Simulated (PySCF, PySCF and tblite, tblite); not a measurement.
# C₆H₁₀ClF: a path driven as ring inversion, and NMR exchange

How fast is ring inversion in C₆H₁₀ClF (`F[C@@H]1CCCC[C@@H]1Cl`), and when do the exchanging lines merge?

Computed with tblite 0.8.0 (tight binding) and PySCF 2.14.0 (DFT, with response routines of our own); each step states its level. Atoms count from 0 throughout.

### 1 The molecule as given

18 atoms, charge 0, multiplicity 1; geometry from: force field or distance geometry start.

Bonds of the start (Å): C1–C2 1.53, C1–C6 1.54, C1–H8 1.09, C2–C3 1.52, C2–H10 1.10, C2–H9 1.10, C3–C4 1.54, C3–H11 1.11, C3–H12 1.08, C4–C5 1.53, C4–H13 1.09, C4–H14 1.09, C5–C6 1.53, C5–H15 1.11, C5–H16 1.10, C6–Cl7 1.80, C6–H17 1.09, F0–C1 1.35.

### 2 GFN2-xTB relaxation, start minimum

What the job is given:

```
{"job": {"xc": "GFN2-xTB", "basis": "xTB", "kind": "relax"}, "charge": 0, "multiplicity": 1}
F     -2.441300     1.173900    -0.008400
C     -1.195800     0.777000    -0.335000
C     -1.167300    -0.747700    -0.480500
C      0.228200    -1.247800    -0.794300
C      1.248800    -0.775200     0.250900
C      1.208100     0.746300     0.417400
C     -0.191600     1.278800     0.717500
Cl    -0.676100     0.804800     2.387600
H     -0.946500     1.228400    -1.290800
H     -1.864800    -1.033800    -1.285900
H     -1.569600    -1.224500     0.420400
H      0.221300    -2.353800    -0.815200
H      0.527100    -0.909200    -1.772200
H      1.063000    -1.267200     1.201300
H      2.251700    -1.070600    -0.067300
H      1.911600     1.044700     1.221500
H      1.574500     1.217600    -0.502400
H     -0.190100     2.364800     0.723900
```

Started as:

```console
> OMP_NUM_THREADS=1 python ens_run.py task.json out
```

The driver reads the study from task.json and runs its stages one after another.

Standard output:

```text
step      E/eV     max force
  0    -741.58819    1.301
  1    -741.63310    0.257
  2    -741.63936    0.235
  3    -741.64507    0.171
  4    -741.64885    0.162
  5    -741.65248    0.140
  6    -741.65512    0.151
  7    -741.65797    0.174
  8    -741.66106    0.151
  9    -741.66407    0.143
 10    -741.66656    0.142
 11    -741.66892    0.135
 12    -741.67153    0.150
 13    -741.67394    0.127
 14    -741.67534    0.076
 15    -741.67589    0.039
 16    -741.67615    0.045
 17    -741.67640    0.040
 18    -741.67664    0.035
 19    -741.67682    0.029
 20    -741.67699    0.033
 21    -741.67717    0.032
 22    -741.67735    0.034
 23    -741.67749    0.027
 24    -741.67759    0.022
 25    -741.67767    0.020
 26    -741.67773    0.017
 27    -741.67776    0.012
 28    -741.67778    0.008
 29    -741.67779    0.007
 30    -741.67779    0.005
 31    -741.67780    0.005
 32    -741.67780    0.004
 33    -741.67780    0.004
 34    -741.67781    0.003
```

Relaxing gained 0.090 eV and moved the atoms by 0.07 Å on average (rms).

### 3 Relaxed scan, ring torsion 4 driven

What the job is given:

```
{"job": {"xc": "GFN2-xTB", "basis": "xTB", "coordinate": [["t", [4, 5, 6, 1], 1.0]], "kind": "drive"}, "charge": 0, "multiplicity": 1}
F     -2.436954     1.224229    -0.059043
C     -1.168649     0.763092    -0.343597
C     -1.169399    -0.754773    -0.454193
C      0.236189    -1.238583    -0.799288
C      1.234129    -0.774650     0.258336
C      1.217299     0.746793     0.390879
C     -0.182950     1.253980     0.713421
Cl    -0.680364     0.680457     2.336521
H     -0.899144     1.220690    -1.307083
H     -1.885459    -1.057555    -1.219578
H     -1.490230    -1.175546     0.499880
H      0.241546    -2.327405    -0.861801
H      0.527483    -0.844673    -1.776290
H      0.974785    -1.218405     1.220526
H      2.239742    -1.104375    -0.006526
H      1.906771     1.062868     1.174668
H      1.537020     1.204813    -0.548712
H     -0.210574     2.345362     0.770225
```

Standard output:

```text
point  coordinate     E/eV
  0    -42.800     -741.62127
  1    -29.300     -741.48613
  2    -15.400     -741.32252
  3     -0.900     -741.18654
  4     14.000     -741.13934
  5     28.500     -741.18620
  6     42.600     -741.27535
  7     56.200     -741.36100
```

The highest point is number 4, 11.1 kcal/mol above the first.

### 4 Relaxed scan, ring torsion 1 driven

What the job is given:

```
{"job": {"xc": "GFN2-xTB", "basis": "xTB", "coordinate": [["t", [1, 2, 3, 4], 1.0]], "kind": "drive"}, "charge": 0, "multiplicity": 1}
F     -2.102913     0.640473     1.110348
C     -1.348631     0.625576    -0.045675
C     -1.107844    -0.840531    -0.436532
C      0.298844    -1.057774    -0.982724
C      1.357263    -0.729260     0.077359
C      0.928211     0.447255     0.969085
C     -0.021377     1.349617     0.197986
Cl    -0.315789     2.876298     1.083471
H     -1.945640     1.165478    -0.790725
H     -1.853632    -1.156961    -1.166041
H     -1.242573    -1.445947     0.461829
H      0.407066    -2.095725    -1.299488
H      0.441195    -0.432434    -1.866077
H      1.531433    -1.602611     0.706672
H      2.297595    -0.493071    -0.422370
H      0.410269     0.088820     1.860149
H      1.800083     1.013445     1.296262
H      0.413754     1.644481    -0.759096
```

Standard output:

```text
point  coordinate     E/eV
  0     49.400     -741.39620
  1     36.200     -741.32694
  2     22.500     -741.26186
  3      8.700     -741.23825
  4     -5.300     -741.28296
  5    -19.100     -741.40126
  6    -32.400     -741.52377
  7    -45.300     -741.62480
  8    -57.800     -741.66166
```

The highest point is number 3, 3.6 kcal/mol above the first.

### 5 Nudged elastic band, leg 1

What the job is given:

```
{"job": {"xc": "GFN2-xTB", "basis": "xTB", "kind": "neb"}, "charge": 0, "multiplicity": 1}
F     -2.436954     1.224229    -0.059043
C     -1.168649     0.763092    -0.343597
C     -1.169399    -0.754773    -0.454193
C      0.236189    -1.238583    -0.799288
C      1.234129    -0.774650     0.258336
C      1.217299     0.746793     0.390879
C     -0.182950     1.253980     0.713421
Cl    -0.680364     0.680457     2.336521
H     -0.899144     1.220690    -1.307083
H     -1.885459    -1.057555    -1.219578
H     -1.490230    -1.175546     0.499880
H      0.241546    -2.327405    -0.861801
H      0.527483    -0.844673    -1.776290
H      0.974785    -1.218405     1.220526
H      2.239742    -1.104375    -0.006526
H      1.906771     1.062868     1.174668
H      1.537020     1.204813    -0.548712
H     -0.210574     2.345362     0.770225
```

Standard output:

```text
image   E - E0 / eV
  0       0.0000
  1       0.1616
  2       0.4359
  3       0.5346
  4       0.3913
  5       0.2838
  6       0.2481
```

The highest point is number 3, 12.3 kcal/mol above the first.

### 6 Saddle search, leg 1

What the job is given:

```
{"job": {"xc": "GFN2-xTB", "basis": "xTB", "kind": "saddle"}, "charge": 0, "multiplicity": 1}
F     -2.497694     1.024199     0.216740
C     -1.271085     0.671979    -0.297974
C     -1.129686    -0.840258    -0.305545
C      0.213766    -1.164657    -0.939920
C      1.336916    -0.788536     0.021124
C      1.118444     0.535444     0.786249
C     -0.126408     1.383675     0.456978
Cl    -0.749773     2.053599     2.007095
H     -1.286086     1.038143    -1.335760
H     -1.955959    -1.266274    -0.877004
H     -1.178127    -1.224300     0.713831
H      0.280971    -2.225846    -1.179103
H      0.310407    -0.606608    -1.874846
H      1.429405    -1.590253     0.757393
H      2.276785    -0.743791    -0.526936
H      1.074608     0.300393     1.848014
H      1.990758     1.177579     0.647139
H      0.162757     2.265513    -0.117474
```

Standard output:

```text
step      E/eV     max force
  0    -741.14317   0.0599
  1    -741.14294   0.0505
  2    -741.14729   0.1099
  3    -741.14419   0.0208
  4    -741.14715   0.0297
  5    -741.15042   0.0332
  6    -741.15407   0.0199
  7    -741.15949   0.0490
  8    -741.15624   0.0143
  9    -741.15941   0.0208
 10    -741.16278   0.0220
 11    -741.16633   0.0179
 12    -741.17146   0.0297
 13    -741.17679   0.0328
 14    -741.18217   0.0364
 15    -741.18741   0.0384
 16    -741.19243   0.0214
 17    -741.19828   0.0519
 18    -741.19502   0.0152
 19    -741.19827   0.0213
 20    -741.20109   0.0228
 21    -741.20344   0.0135
 22    -741.20570   0.0348
 23    -741.20451   0.0081
 24    -741.20572   0.0139
 25    -741.20659   0.0143
 26    -741.20714   0.0076
 27    -741.20737   0.0161
 28    -741.20740   0.0014
lowest wavenumbers (cm-1): -208.6 53.2 173.9 218.3 283.6 337.1
```

Point group C1; 1 imaginary mode, 209i cm⁻¹, carried by C4, H13, H14, C5. It was not shown to link both ends.

### 7 Saddle search, leg 1

What the job is given:

```
{"job": {"xc": "GFN2-xTB", "basis": "xTB", "kind": "saddle"}, "charge": 0, "multiplicity": 1}
F     -2.497338     1.032999     0.199700
C     -1.267281     0.675003    -0.304179
C     -1.132900    -0.837859    -0.308862
C      0.212868    -1.166278    -0.936989
C      1.328893    -0.797289     0.033491
C      1.130449     0.545839     0.768829
C     -0.129352     1.382611     0.463572
Cl    -0.760313     2.008778     2.028945
H     -1.269661     1.041139    -1.341462
H     -1.958466    -1.262979    -0.881254
H     -1.188917    -1.219456     0.711249
H      0.277205    -2.228320    -1.175131
H      0.317404    -0.609207    -1.871102
H      1.394700    -1.586468     0.783468
H      2.278104    -0.784730    -0.502688
H      1.125490     0.337258     1.838933
H      1.993099     1.186484     0.586152
H      0.146016     2.282475    -0.092673
```

Standard output:

```text
step      E/eV     max force
  0    -741.13934   0.0477
  1    -741.14370   0.0605
  2    -741.14868   0.0920
  3    -741.15517   0.0865
  4    -741.16248   0.0935
  5    -741.16975   0.1404
  6    -741.17965   0.0398
  7    -741.18779   0.0810
  8    -741.18331   0.0185
  9    -741.18804   0.0270
 10    -741.19252   0.0291
 11    -741.19661   0.0185
 12    -741.20122   0.0448
 13    -741.19867   0.0131
 14    -741.20120   0.0185
 15    -741.20332   0.0194
 16    -741.20501   0.0114
 17    -741.20654   0.0301
 18    -741.20576   0.0064
 19    -741.20655   0.0112
 20    -741.20708   0.0117
 21    -741.20735   0.0063
 22    -741.20740   0.0051
 23    -741.20740   0.0000
lowest wavenumbers (cm-1): -208.8 52.8 173.8 218.1 283.5 337.2
```

Point group C1; 1 imaginary mode, 209i cm⁻¹, carried by C4, H13, H14, C5. It was not shown to link both ends.

### 8 Nudged elastic band, leg 2

What the job is given:

```
{"job": {"xc": "GFN2-xTB", "basis": "xTB", "kind": "neb"}, "charge": 0, "multiplicity": 1}
F     -2.102913     0.640473     1.110348
C     -1.348631     0.625576    -0.045675
C     -1.107844    -0.840531    -0.436532
C      0.298844    -1.057774    -0.982724
C      1.357263    -0.729260     0.077359
C      0.928211     0.447255     0.969085
C     -0.021377     1.349617     0.197986
Cl    -0.315789     2.876298     1.083471
H     -1.945640     1.165478    -0.790725
H     -1.853632    -1.156961    -1.166041
H     -1.242573    -1.445947     0.461829
H      0.407066    -2.095725    -1.299488
H      0.441195    -0.432434    -1.866077
H      1.531433    -1.602611     0.706672
H      2.297595    -0.493071    -0.422370
H      0.410269     0.088820     1.860149
H      1.800083     1.013445     1.296262
H      0.413754     1.644481    -0.759096
```

Standard output:

```text
image   E - E0 / eV
  0       0.0000
  1       0.0789
  2       0.1839
  3       0.1421
  4      -0.0011
  5      -0.1727
  6      -0.2337
```

The highest point is number 2, 4.2 kcal/mol above the first.

### 9 Saddle search, leg 2

What the job is given:

```
{"job": {"xc": "GFN2-xTB", "basis": "xTB", "kind": "saddle"}, "charge": 0, "multiplicity": 1}
F     -1.859871     0.370939     1.325835
C     -1.341140     0.617944     0.066379
C     -1.150154    -0.727575    -0.648223
C      0.291754    -1.245966    -0.830455
C      1.406066    -0.633387     0.045027
C      0.943438     0.486635     0.974776
C     -0.030323     1.373252     0.220892
Cl    -0.313799     2.911022     1.091634
H     -2.098318     1.232967    -0.433953
H     -1.609800    -0.660313    -1.634301
H     -1.729888    -1.452799    -0.074403
H      0.270055    -2.322442    -0.664663
H      0.569960    -1.101634    -1.876034
H      1.874225    -1.411875     0.648412
H      2.175905    -0.229322    -0.614165
H      0.440565     0.082461     1.854651
H      1.805091     1.062931     1.312304
H      0.356234     1.647162    -0.763711
```

Standard output:

```text
step      E/eV     max force
  0    -741.24582   0.0420
  1    -741.24073   0.0853
  2    -741.24324   0.0273
  3    -741.24108   0.0405
  4    -741.24022   0.0558
  5    -741.24046   0.0130
  6    -741.24045   0.0000
lowest wavenumbers (cm-1): -203.8 58.2 154.8 218.9 283.5 304.8
```

Point group C1; 1 imaginary mode, 204i cm⁻¹, carried by C3, H11, H12, C2. Steps downhill from it reached both ends.

### 10 Shieldings, start: revPBE/pcSseg-1

What the job is given:

```
{"job": {"kind": "nmr", "xc": "revPBE", "basis": "pcSseg-1", "pop": false}, "charge": 0, "multiplicity": 1}
F     -2.436954     1.224229    -0.059043
C     -1.168649     0.763092    -0.343597
C     -1.169399    -0.754773    -0.454193
C      0.236189    -1.238583    -0.799288
C      1.234129    -0.774650     0.258336
C      1.217299     0.746793     0.390879
C     -0.182950     1.253980     0.713421
Cl    -0.680364     0.680457     2.336521
H     -0.899144     1.220690    -1.307083
H     -1.885459    -1.057555    -1.219578
H     -1.490230    -1.175546     0.499880
H      0.241546    -2.327405    -0.861801
H      0.527483    -0.844673    -1.776290
H      0.974785    -1.218405     1.220526
H      2.239742    -1.104375    -0.006526
H      1.906771     1.062868     1.174668
H      1.537020     1.204813    -0.548712
H     -0.210574     2.345362     0.770225
```

Standard output:

```text
coarse grid: 15432 points
cycle   1  E = -794.3037726264  dE =  6.927e-01  |g| = 6.384e-01  |ddm| = 3.769e+00
cycle   2  E = -794.1841169004  dE =  1.197e-01  |g| = 1.022e+00  |ddm| = 1.600e+00
cycle   3  E = -794.3935719642  dE = -2.095e-01  |g| = 1.009e-01  |ddm| = 9.969e-01
cycle   4  E = -794.3951854139  dE = -1.613e-03  |g| = 4.794e-02  |ddm| = 1.183e-01
cycle   5  E = -794.3956053247  dE = -4.199e-04  |g| = 1.312e-02  |ddm| = 5.273e-02
cycle   6  E = -794.3956404610  dE = -3.514e-05  |g| = 3.355e-03  |ddm| = 1.827e-02
cycle   7  E = -794.3956427861  dE = -2.325e-06  |g| = 1.198e-03  |ddm| = 4.886e-03
final grid: 144320 points
cycle   8  E = -794.4645325893  dE = -1.095e-04  |g| = 1.494e-02  |ddm| = 5.840e-02
cycle   9  E = -794.4644416137  dE =  9.098e-05  |g| = 2.461e-02  |ddm| = 3.404e-02
cycle  10  E = -794.4645819642  dE = -1.404e-04  |g| = 3.890e-03  |ddm| = 2.366e-02
cycle  11  E = -794.4645843824  dE = -2.418e-06  |g| = 1.029e-03  |ddm| = 4.956e-03
cycle  12  E = -794.4645845849  dE = -2.025e-07  |g| = 1.534e-04  |ddm| = 9.556e-04
cycle  13  E = -794.4645845902  dE = -5.362e-09  |g| = 5.458e-05  |ddm| = 2.381e-04
cycle  14  E = -794.4645845909  dE = -6.874e-10  |g| = 1.379e-05  |ddm| = 6.883e-05
converged SCF energy = -794.4645845909

GIAO shielding tensors (ppm)
atom      isotropic    diamagn.    paramagn.     s11        s22        s33       span
  0 F      349.495     470.006    -120.510    315.327    347.251    385.907     70.580
  1 C       84.785     243.200    -158.415     54.132     70.341    129.881     75.749
  2 C      151.168     247.098     -95.929    138.321    148.876    166.308     27.987
  3 C      153.186     247.242     -94.056    146.397    150.215    162.947     16.549
  4 C      158.753     246.378     -87.625    152.070    156.390    167.798     15.728
  5 C      144.657     247.439    -102.783    138.434    142.419    153.118     14.684
  6 C      113.083     247.945    -134.862     84.088    112.860    142.300     58.212
  7 Cl     816.429    1147.153    -330.724    666.510    738.617   1044.159    377.649
  8 H       26.939      30.401      -3.462     23.089     28.218     29.510      6.421
  9 H       29.956      29.055       0.901     25.188     28.335     36.345     11.157
 10 H       29.366      29.777      -0.410     25.857     29.992     32.250      6.393
 11 H       29.907      28.992       0.915     24.888     27.784     37.048     12.160
 12 H       30.598      30.630      -0.032     26.520     28.765     36.508      9.988
 13 H       29.698      29.920      -0.223     25.538     29.807     33.747      8.209
 14 H       30.420      29.192       1.229     25.391     28.232     37.639     12.249
 15 H       29.659      29.527       0.132     24.993     27.873     36.110     11.116
 16 H       30.108      30.755      -0.647     26.466     27.659     36.198      9.732
 17 H       27.166      30.096      -2.930     22.537     25.639     33.321     10.783
```

Wall time 34 s (1 thread of Arm Neoverse V2, shared host); peak memory 0.7 GiB.

In short: HOMO -6.83 eV, LUMO -0.14 eV; dipole 2.97 D.

### 11 Shieldings, saddle of leg 1: revPBE/pcSseg-1

What the job is given:

```
{"job": {"kind": "nmr", "xc": "revPBE", "basis": "pcSseg-1", "pop": false}, "charge": 0, "multiplicity": 1}
F     -2.320102     1.392602    -0.399879
C     -1.088092     0.776475    -0.442283
C     -1.214791    -0.729032    -0.297668
C      0.104850    -1.350642    -0.735550
C      1.351365    -0.678706    -0.121972
C      1.163358     0.607660     0.717982
C     -0.194374     1.320938     0.661295
Cl    -1.052594     1.135070     2.233240
H     -0.660727     1.038272    -1.420969
H     -2.031055    -1.094052    -0.921960
H     -1.442277    -0.971625     0.740901
H      0.099019    -2.411185    -0.483367
H      0.166348    -1.279531    -1.823755
H      1.860899    -1.404641     0.511665
H      2.037417    -0.448083    -0.938004
H      1.361501     0.373800     1.764031
H      1.928036     1.322911     0.410233
H     -0.068783     2.399769     0.546058
```

Standard output:

```text
coarse grid: 15432 points
cycle   1  E = -794.2882303901  dE =  6.757e-01  |g| = 6.306e-01  |ddm| = 3.778e+00
cycle   2  E = -794.1770235442  dE =  1.112e-01  |g| = 1.000e+00  |ddm| = 1.613e+00
cycle   3  E = -794.3753284872  dE = -1.983e-01  |g| = 1.079e-01  |ddm| = 1.009e+00
cycle   4  E = -794.3771776913  dE = -1.849e-03  |g| = 5.040e-02  |ddm| = 1.285e-01
cycle   5  E = -794.3776594619  dE = -4.818e-04  |g| = 1.301e-02  |ddm| = 5.740e-02
cycle   6  E = -794.3776948412  dE = -3.538e-05  |g| = 3.425e-03  |ddm| = 1.814e-02
cycle   7  E = -794.3776973189  dE = -2.478e-06  |g| = 1.143e-03  |ddm| = 4.908e-03
final grid: 144320 points
cycle   8  E = -794.4460142998  dE = -8.423e-05  |g| = 1.515e-02  |ddm| = 5.198e-02
cycle   9  E = -794.4459168766  dE =  9.742e-05  |g| = 2.533e-02  |ddm| = 3.594e-02
cycle  10  E = -794.4460653169  dE = -1.484e-04  |g| = 3.926e-03  |ddm| = 2.499e-02
cycle  11  E = -794.4460678409  dE = -2.524e-06  |g| = 9.450e-04  |ddm| = 4.870e-03
cycle  12  E = -794.4460680112  dE = -1.703e-07  |g| = 1.606e-04  |ddm| = 8.754e-04
cycle  13  E = -794.4460680173  dE = -6.083e-09  |g| = 5.034e-05  |ddm| = 2.349e-04
cycle  14  E = -794.4460680179  dE = -5.789e-10  |g| = 1.307e-05  |ddm| = 6.580e-05
converged SCF energy = -794.4460680179

GIAO shielding tensors (ppm)
atom      isotropic    diamagn.    paramagn.     s11        s22        s33       span
  0 F      352.243     469.377    -117.134    326.228    347.668    382.833     56.605
  1 C       85.286     243.312    -158.026     51.306     69.202    135.352     84.046
  2 C      155.037     247.078     -92.041    142.842    156.654    165.615     22.773
  3 C      156.431     245.789     -89.358    137.741    165.045    166.507     28.766
  4 C      166.647     243.795     -77.147    150.103    173.727    176.112     26.009
  5 C      147.263     244.513     -97.250    118.816    147.300    175.674     56.858
  6 C      114.409     246.228    -131.820     82.785    117.792    142.649     59.864
  7 Cl     753.155    1146.733    -393.578    471.018    725.988   1062.460    591.442
  8 H       26.864      30.563      -3.699     22.913     28.560     29.119      6.206
  9 H       30.228      29.174       1.054     25.664     28.585     36.434     10.770
 10 H       29.142      29.659      -0.517     24.946     30.328     32.152      7.205
 11 H       29.689      28.988       0.701     24.614     28.192     36.262     11.648
 12 H       29.933      29.993      -0.060     24.630     29.070     36.100     11.471
 13 H       30.001      29.076       0.925     24.486     29.024     36.494     12.008
 14 H       30.321      29.614       0.707     24.545     29.301     37.115     12.570
 15 H       29.272      29.503      -0.231     23.658     30.958     33.200      9.543
 16 H       29.195      29.415      -0.220     23.562     28.860     35.163     11.601
 17 H       27.061      29.806      -2.745     22.584     25.598     33.002     10.418
```

It took 33 s on 1 thread of Arm Neoverse V2, shared host; peak memory 0.74 GiB.

This run: HOMO -6.77 eV, LUMO -0.35 eV; dipole 3.18 D.

(Part 1 of 2 ends here.)
